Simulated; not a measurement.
# HfI4: the cost of one run

Program: an electronic-structure code. Level of theory: DFT PBE, scalar-relativistic, plane waves, PAW. These are calculated values, not measurements.

### Step 1. The system as given

The structure is tetragonal, space group P4/mmm (No. 123). The conventional cell has a = 5.745 Å, b = 5.745 Å, c = 6.938 Å, α = 90.00°, β = 90.00°, γ = 90.00°. Around Hf (site symmetry 4/mmm) lie 4 I at 2.87 Å. I (site symmetry mmm) has 2 Hf at 2.87 Å as nearest neighbours. I (site symmetry 4mm) has 6 I at 3.26 to 3.68 Å as nearest neighbours.

Coordinates:

```xyz
5
Lattice="5.7451 0.0000 0.0000 0.0000 5.7451 0.0000 0.0000 0.0000 6.9383" Properties=species:S:1:pos:R:3 pbc="T T T"
Hf    2.8725    2.8725    3.4691
I     0.0000    2.8725    3.4691
I     2.8725    0.0000    3.4691
I     0.0000    0.0000    1.6303
I     0.0000    0.0000    5.3080
```

Recipe of the guess: random cell by space group and Wyckoff sites (P4/mmm, No. 123). Lengths come from tabulated atomic sizes and are only a guess.

### Step 2. Probe: one point on a coarse mesh

input.yaml reads:

```yaml
crystal:
  lattice:
    - [5.74508027, 0.0, 0.0]
    - [0.0, 5.74508027, 0.0]
    - [0.0, 0.0, 6.93827815]
  atoms:
    - { symbol: Hf, position: [0.5, 0.5, 0.5] }
    - { symbol: I, position: [0.0, 0.5, 0.5] }
    - { symbol: I, position: [0.5, 0.0, 0.5] }
    - { symbol: I, position: [0.0, 0.0, 0.23496547] }
    - { symbol: I, position: [0.0, 0.0, 0.76503453] }
basis:
  ecutwfc: 420
kpoints:
  mp_grid: { grid: [4, 4, 4] }
hamiltonian:
  xc: pbe
scf:
  occupations: { method: gaussian, width: 0.1 }
  lower_state_search: "off"
output:
  forces: true
  stress: true
  eigenvalues: true
```

On the command line:

```bash
$ dft run input.yaml --threads 1 --pin off --max-ram 2560MiB --backend cpu --events-out ev --progress --plain --runs-dir out
```

**Question.** How long does this run take on 1 thread of Arm Neoverse V2, shared host, and how much memory does it need?

About 11 s, with a peak of 0.52 GiB.
